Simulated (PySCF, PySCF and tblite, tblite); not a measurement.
# C2H4BNS2: a path driven as rotation about a bond, and NMR exchange

How fast is rotation about a bond in C2H4BNS2 (`NB1SC=CS1`), and when do the exchanging lines merge?

Computed with tblite 0.8.0 (tight binding) and PySCF 2.14.0 (DFT, with response routines of our own); each step states its level. Atoms count from 0 throughout.

## 1. The starting structure

10 atoms, charge 0, multiplicity 1; geometry from: force field or distance geometry start.

Bonds of the start (Å): B1–S2 1.88, B1–S5 1.86, C3–C4 1.32, C3–H8 1.10, C4–H9 1.08, C4–S5 1.80, N0–B1 1.52, N0–H6 1.05, N0–H7 1.05, S2–C3 1.79.

## 2. GFN2-xTB relaxation, start minimum

Job settings and geometry (Å):

```
{"job": {"xc": "GFN2-xTB", "basis": "xTB", "kind": "relax"}, "charge": 0, "multiplicity": 1}
N     -1.743000    -0.246500     1.129200
B     -0.949500    -0.441700    -0.154900
S      0.356500    -1.798600    -0.181200
C      1.549400    -0.490200     0.111500
C      1.260100     0.744600    -0.268800
S     -0.317300     1.042000    -1.090300
H     -2.743600    -0.466100     0.893400
H     -1.713100     0.775900     1.380000
H      2.422700    -0.692000     0.744100
H      1.886700     1.577300     0.025200
```

On the command line:

```sh
$ OMP_NUM_THREADS=1 python ens_run.py task.json out
```

This one command runs the whole study; its stages follow in the order run.

The log of the run:

```text
step      E/eV     max force
  0    -460.87735    3.166
  1    -461.12249    2.105
  2    -461.31578    2.125
  3    -461.39435    1.108
  4    -461.48841    0.742
  5    -461.53938    1.264
  6    -461.61621    1.550
  7    -461.71165    1.475
  8    -461.85087    1.305
  9    -461.98799    1.282
 10    -462.10295    1.372
 11    -462.21252    1.883
 12    -462.27877    1.190
 13    -462.34958    0.753
 14    -462.43290    0.699
 15    -462.58187    1.542
 16    -462.68716    1.668
 17    -462.78683    0.839
 18    -462.82789    0.733
 19    -462.86472    0.664
 20    -462.90043    0.562
 21    -462.85780    2.051
 22    -462.94011    0.562
 23    -462.95188    0.359
 24    -462.96781    0.310
 25    -462.97321    0.278
 26    -462.98865    0.256
 27    -462.99658    0.236
 28    -463.00332    0.241
 29    -463.00733    0.260
 30    -463.01300    0.262
 31    -463.02157    0.303
 32    -463.03130    0.301
 33    -463.03716    0.182
 34    -463.03928    0.055
 35    -463.03963    0.042
 36    -463.03976    0.047
 37    -463.03997    0.044
 38    -463.04015    0.038
 39    -463.04030    0.029
 40    -463.04040    0.029
 41    -463.04050    0.031
 42    -463.04062    0.036
 43    -463.04074    0.047
 44    -463.04086    0.038
 45    -463.04095    0.023
 46    -463.04101    0.016
 47    -463.04104    0.017
 48    -463.04107    0.016
 49    -463.04108    0.009
 50    -463.04110    0.008
 51    -463.04110    0.008
 52    -463.04111    0.008
 53    -463.04112    0.006
 54    -463.04112    0.005
 55    -463.04112    0.004
 56    -463.04113    0.003
 57    -463.04113    0.003
```

The energy fell by 2.164 eV, and the atoms moved 0.79 Å (root mean square).

## 3. Relaxed scan, rotation

Job settings and geometry (Å):

```
{"job": {"xc": "GFN2-xTB", "basis": "xTB", "coordinate": [["t", [2, 1, 0, 6], 0.25], ["t", [2, 1, 0, 7], 0.25], ["t", [5, 1, 0, 6], 0.25], ["t", [5, 1, 0, 7], 0.25]], "kind": "drive"}, "charge": 0, "multiplicity": 1}
N     -2.190142    -0.162152     0.734221
B     -0.836534    -0.061921     0.440133
S      0.332334    -1.437523     0.635530
C      1.709823    -0.515237     0.085196
C      1.537775     0.756979    -0.271838
S     -0.059205     1.458360    -0.176942
H     -2.620499    -1.003417     1.075930
H     -2.836586     0.599543     0.626119
H      2.650809    -1.034174     0.062136
H      2.321108     1.404196    -0.622231
```

The log of the run:

```text
point  coordinate     E/eV
  0     14.400     -463.00821
  1     28.900     -462.91458
  2     43.600     -462.77493
  3     58.600     -462.61555
  4     74.100     -462.47807
  5     90.000     -462.44364
  6    105.800     -462.49070
  7    121.300     -462.61523
  8    136.400     -462.77450
  9    151.100     -462.91444
 10    165.600     -463.00820
 11    180.000     -463.04107
```

The highest point is number 5, 13.0 kcal/mol above the first.

## 4. Nudged elastic band, leg 1

Changed since step 3:

```diff
@@ -1,2 +1,2 @@
-{"job": {"xc": "GFN2-xTB", "basis": "xTB", "coordinate": [["t", [2, 1, 0, 6], 0.25], ["t", [2, 1, 0, 7], 0.25], ["t", [5, 1, 0, 6], 0.25], ["t", [5, 1, 0, 7], 0.25]], "kind": "drive"}, "charge": 0, "multiplicity": 1}
+{"job": {"xc": "GFN2-xTB", "basis": "xTB", "kind": "neb"}, "charge": 0, "multiplicity": 1}
 N     -2.190142    -0.162152     0.734221
```

The log of the run:

```text
image   E - E0 / eV
  0       0.0000
  1       0.1654
  2       0.4562
  3       0.5973
  4       0.4316
  5       0.1317
  6       0.0000
```

The highest point is number 3, 13.8 kcal/mol above the first.

## 5. Saddle search, leg 1

Job settings and geometry (Å):

```
{"job": {"xc": "GFN2-xTB", "basis": "xTB", "kind": "saddle"}, "charge": 0, "multiplicity": 1}
N     -2.221593    -0.333422     0.493993
B     -0.837932    -0.140305     0.185946
S      0.315090    -1.521384     0.060447
C      1.705785    -0.539668    -0.312183
C      1.555430     0.784602    -0.391694
S     -0.024065     1.460831    -0.118961
H     -2.567200     0.007849     1.377348
H     -2.905159    -0.141895    -0.221061
H      2.635670    -1.056984    -0.461306
H      2.343973     1.480376    -0.612528
```

The log of the run:

```text
step      E/eV     max force
  0    -462.44379   0.0321
  1    -462.44377   0.0014
lowest wavenumbers (cm-1): -471.0 152.2 266.3 353.4 372.4 394.4
```

Point group Cs; 1 imaginary mode, 471i cm⁻¹, carried by H6, H7. Steps downhill from it reached both ends.

## 6. Saddle search, other pyramid

Job settings and geometry (Å):

```
{"job": {"xc": "GFN2-xTB", "basis": "xTB", "kind": "saddle"}, "charge": 0, "multiplicity": 1}
N     -2.222026    -0.333296     0.493018
B     -0.837381    -0.140227     0.187048
S      0.315730    -1.521291     0.063447
C      1.705937    -0.539317    -0.310848
C      1.555210     0.784338    -0.391966
S     -0.024224     1.460756    -0.119245
H     -2.803314    -0.796966    -0.186963
H     -2.468648    -0.660902     1.413405
H      2.635706    -1.056988    -0.461237
H      2.343209     1.480138    -0.615977
```

The log of the run:

```text
step      E/eV     max force
  0    -462.42127   0.3849
  1    -462.44372   0.0363
  2    -462.44377   0.0030
lowest wavenumbers (cm-1): -471.2 152.2 266.2 353.4 372.4 394.4
```

Point group Cs; 1 imaginary mode, 471i cm⁻¹, carried by H6, H7. Steps downhill from it reached both ends.

## 7. Shieldings, start: B3LYP/pcSseg-1 in methanol

Job settings and geometry (Å):

```
{"job": {"kind": "nmr", "xc": "B3LYP", "basis": "pcSseg-1", "solvent": "methanol", "pop": false}, "charge": 0, "multiplicity": 1}
N     -2.190142    -0.162152     0.734221
B     -0.836534    -0.061921     0.440133
S      0.332334    -1.437523     0.635530
C      1.709823    -0.515237     0.085196
C      1.537775     0.756979    -0.271838
S     -0.059205     1.458360    -0.176942
H     -2.620499    -1.003417     1.075930
H     -2.836586     0.599543     0.626119
H      2.650809    -1.034174     0.062136
H      2.321108     1.404196    -0.622231
```

The log of the run:

```text
coarse grid: 10048 points
cycle   1  E = -954.6155894408  dE =  9.501e-01  |g| = 4.078e-01  |ddm| = 3.144e+00
cycle   2  E = -954.5922286278  dE =  2.336e-02  |g| = 5.336e-01  |ddm| = 6.834e-01
cycle   3  E = -954.6525565891  dE = -6.033e-02  |g| = 7.112e-02  |ddm| = 3.715e-01
cycle   4  E = -954.6537483122  dE = -1.192e-03  |g| = 1.720e-02  |ddm| = 8.444e-02
cycle   5  E = -954.6538044157  dE = -5.610e-05  |g| = 4.830e-03  |ddm| = 2.028e-02
cycle   6  E = -954.6538093256  dE = -4.910e-06  |g| = 2.420e-03  |ddm| = 6.892e-03
final grid: 89600 points
cycle   7  E = -954.6930892263  dE = -1.594e-05  |g| = 7.245e-03  |ddm| = 1.607e-02
cycle   8  E = -954.6930732512  dE =  1.598e-05  |g| = 1.074e-02  |ddm| = 1.431e-02
cycle   9  E = -954.6931022957  dE = -2.904e-05  |g| = 3.861e-04  |ddm| = 8.908e-03
cycle  10  E = -954.6931023305  dE = -3.487e-08  |g| = 1.086e-04  |ddm| = 5.650e-04
cycle  11  E = -954.6931023329  dE = -2.407e-09  |g| = 4.606e-05  |ddm| = 1.333e-04
cycle  12  E = -954.6931023334  dE = -4.661e-10  |g| = 1.382e-05  |ddm| = 4.361e-05
converged SCF energy = -954.6931023334

GIAO shielding tensors (ppm)
atom      isotropic    diamagn.    paramagn.     s11        s22        s33       span
  0 N      183.526     314.380    -130.855    107.801    220.044    222.731    114.930
  1 B       53.664     194.223    -140.560     23.885     49.743     87.363     63.478
  2 S      428.888    1058.622    -629.734    311.577    463.815    511.273    199.697
  3 C       51.800     258.097    -206.296    -43.081     73.715    124.768    167.849
  4 C       51.796     258.140    -206.343    -43.072     73.709    124.753    167.825
  5 S      428.875    1058.693    -629.817    311.463    463.882    511.282    199.819
  6 H       27.630      28.663      -1.033     21.077     25.419     36.394     15.316
  7 H       27.628      28.822      -1.194     21.073     25.422     36.389     15.316
  8 H       25.518      30.383      -4.865     21.734     25.971     28.849      7.116
  9 H       25.519      30.455      -4.936     21.734     25.972     28.851      7.118
```

Run time: 11 s. Hardware: 1 thread of Intel Xeon Platinum 8488C, shared host; peak memory 0.69 GiB.

Key values: HOMO -5.96 eV, LUMO -0.04 eV; dipole 1.61 D.

## 8. Shieldings, saddle of leg 1: B3LYP/pcSseg-1 in methanol

Job settings and geometry (Å):

```
{"job": {"kind": "nmr", "xc": "B3LYP", "basis": "pcSseg-1", "solvent": "methanol", "pop": false}, "charge": 0, "multiplicity": 1}
N     -2.222026    -0.333296     0.493018
B     -0.837381    -0.140227     0.187048
S      0.315730    -1.521291     0.063447
C      1.705937    -0.539317    -0.310848
C      1.555210     0.784338    -0.391966
S     -0.024224     1.460756    -0.119245
H     -2.568746     0.000975     1.378064
H     -2.903414    -0.135089    -0.222304
H      2.635706    -1.056988    -0.461237
H      2.343209     1.480138    -0.615977
```

The log of the run:

```text
coarse grid: 10048 points
cycle   1  E = -954.5887549723  dE =  9.471e-01  |g| = 4.426e-01  |ddm| = 3.156e+00
cycle   2  E = -954.5626599163  dE =  2.610e-02  |g| = 5.729e-01  |ddm| = 1.177e+00
cycle   3  E = -954.6318587880  dE = -6.920e-02  |g| = 5.504e-02  |ddm| = 7.137e-01
cycle   4  E = -954.6325551085  dE = -6.963e-04  |g| = 1.781e-02  |ddm| = 8.085e-02
cycle   5  E = -954.6326164935  dE = -6.139e-05  |g| = 5.201e-03  |ddm| = 2.187e-02
cycle   6  E = -954.6326230789  dE = -6.585e-06  |g| = 2.258e-03  |ddm| = 7.703e-03
final grid: 89600 points
cycle   7  E = -954.6718818496  dE = -1.634e-05  |g| = 7.241e-03  |ddm| = 1.888e-02
cycle   8  E = -954.6718669800  dE =  1.487e-05  |g| = 1.043e-02  |ddm| = 1.540e-02
cycle   9  E = -954.6718948441  dE = -2.786e-05  |g| = 5.157e-04  |ddm| = 9.233e-03
cycle  10  E = -954.6718949022  dE = -5.807e-08  |g| = 1.846e-04  |ddm| = 6.930e-04
cycle  11  E = -954.6718949091  dE = -6.909e-09  |g| = 6.056e-05  |ddm| = 2.302e-04
cycle  12  E = -954.6718949099  dE = -8.019e-10  |g| = 1.857e-05  |ddm| = 6.646e-05
converged SCF energy = -954.6718949099

GIAO shielding tensors (ppm)
atom      isotropic    diamagn.    paramagn.     s11        s22        s33       span
  0 N      252.304     311.150     -58.846    190.430    241.082    325.399    134.969
  1 B       36.471     192.629    -156.157     15.660     18.244     75.510     59.850
  2 S      324.358    1058.323    -733.965    137.644    327.338    508.092    370.448
  3 C       47.529     258.368    -210.839    -44.816     58.656    128.747    173.563
  4 C       45.816     258.514    -212.697    -47.751     57.487    127.713    175.464
  5 S      325.046    1058.845    -733.799    127.693    329.995    517.450    389.756
  6 H       30.625      28.155       2.470     23.448     26.110     42.317     18.869
  7 H       30.625      28.155       2.470     23.448     26.110     42.316     18.868
  8 H       24.971      30.232      -5.261     21.047     25.931     27.935      6.888
  9 H       24.853      30.374      -5.521     20.949     25.920     27.689      6.739
```

Wall time 11 s (1 thread of Intel Xeon Platinum 8488C, shared host); peak memory 0.7 GiB.

This run: HOMO -6.61 eV, LUMO -0.57 eV; dipole 1.16 D.

## 9. Barriers, rates and exchange

Job settings and geometry (Å):

```
{"job": {"smiles": "NB1SC=CS1", "charge": 0, "mult": 1, "motion": "rotation", "what": "aminoborane", "atoms": [1, 0], "drives": [{"terms": [["t", [2, 1, 0, 6], 0.25], ["t", [2, 1, 0, 7], 0.25], ["t", [5, 1, 0, 6], 0.25], ["t", [5, 1, 0, 7], 0.25]], "by": 180, "n": 12}], "flip": [1, 0], "study": "path", "level": {"kind": "nmr", "xc": "B3LYP", "basis": "pcSseg-1", "solvent": "methanol"}, "fields": [60, 250, 500], "first": 3, "seed": 501, "kind": "path"}, "charge": 0, "multiplicity": 1}
N     -2.190142    -0.162152     0.734221
B     -0.836534    -0.061921     0.440133
S      0.332334    -1.437523     0.635530
C      1.709823    -0.515237     0.085196
C      1.537775     0.756979    -0.271838
S     -0.059205     1.458360    -0.176942
H     -2.620499    -1.003417     1.075930
H     -2.836586     0.599543     0.626119
H      2.650809    -1.034174     0.062136
H      2.321108     1.404196    -0.622231
```

The log of the run:

```text
stationary points (kcal/mol above the start)
  n  kind          group   xTB      DFT    lowest mode
  0  minimum      C2v      0.00     0.00     138.3
  1  saddle       Cs      13.78    13.36    -471.0
  2  minimum      C2v      0.00     0.00     138.4

GFN2-xTB energies: T/K, barrier G, reaction G (kcal/mol), k forward, k back (1/s)
 150.00    12.73    -0.00   3.57e-06   3.57e-06
 200.00    12.74    -0.00      0.198      0.198
 250.00    12.77    -0.00        143        143
 298.15    12.80    -0.00   1.03e+04   1.03e+04
 350.00    12.85    -0.00   2.77e+05   2.77e+05
 400.00    12.90    -0.00   2.98e+06   2.98e+06
 500.00    13.03    -0.00   8.38e+07   8.37e+07

B3LYP/pcSseg-1 + D3(BJ), IEF-PCM methanol energies: T/K, barrier G, reaction G (kcal/mol), k forward, k back (1/s)
 150.00    12.31    -0.00   1.44e-05   1.44e-05
 200.00    12.33    -0.00      0.564      0.564
 250.00    12.35    -0.00        332        331
 298.15    12.39    -0.00   2.07e+04   2.07e+04
 350.00    12.43    -0.00   5.04e+05   5.03e+05
 400.00    12.49    -0.00   5.03e+06   5.02e+06
 500.00    12.62    -0.00   1.27e+08   1.27e+08
```

Barriers by level (kcal/mol; entropies in cal/(mol K)). Zero-point and thermal terms come from xTB in every row. ΔG‡ leaves symmetry out; the rate counts equivalent paths (a factor of 4); effective ΔG‡, where given, is the barrier that would give that rate by Eyring's equation alone:

```
                                    level    ΔE‡  with zero-point    ΔH‡   ΔS‡  ΔG‡ (298 K)  ΔE of reaction  k at 298 K (1/s)  effective ΔG‡
                                 GFN2-xTB  13.78            12.71  12.55  -0.8        12.80            0.00             1e+04          11.98
B3LYP/pcSseg-1 + D3(BJ), IEF-PCM methanol  13.36            12.30  12.13  -0.8        12.39            0.00           2.1e+04          11.56
```

## 10. Summary of results

| quantity | value |
| --- | --- |
| barrier (B3LYP/pcSseg-1 + D3(BJ), IEF-PCM methanol) | ΔE‡ 13.4, ΔG‡(298 K) 12.4 kcal/mol |
| barrier (GFN2-xTB) | ΔE‡ 13.8 kcal/mol |
| rate at 298 K | 2.1e+04 s⁻¹ |
| end of the path | the start, renumbered or mirrored |

The barrier is 13.4 kcal/mol at the DFT level (xTB: 13.8); with thermal terms and the count of paths the DFT value gives a rate of 2.1e+04 s⁻¹ at 298 K. An error of 1.4 kcal/mol changes that rate tenfold. No two sites that the motion interchanges differ enough in shielding to show exchange.
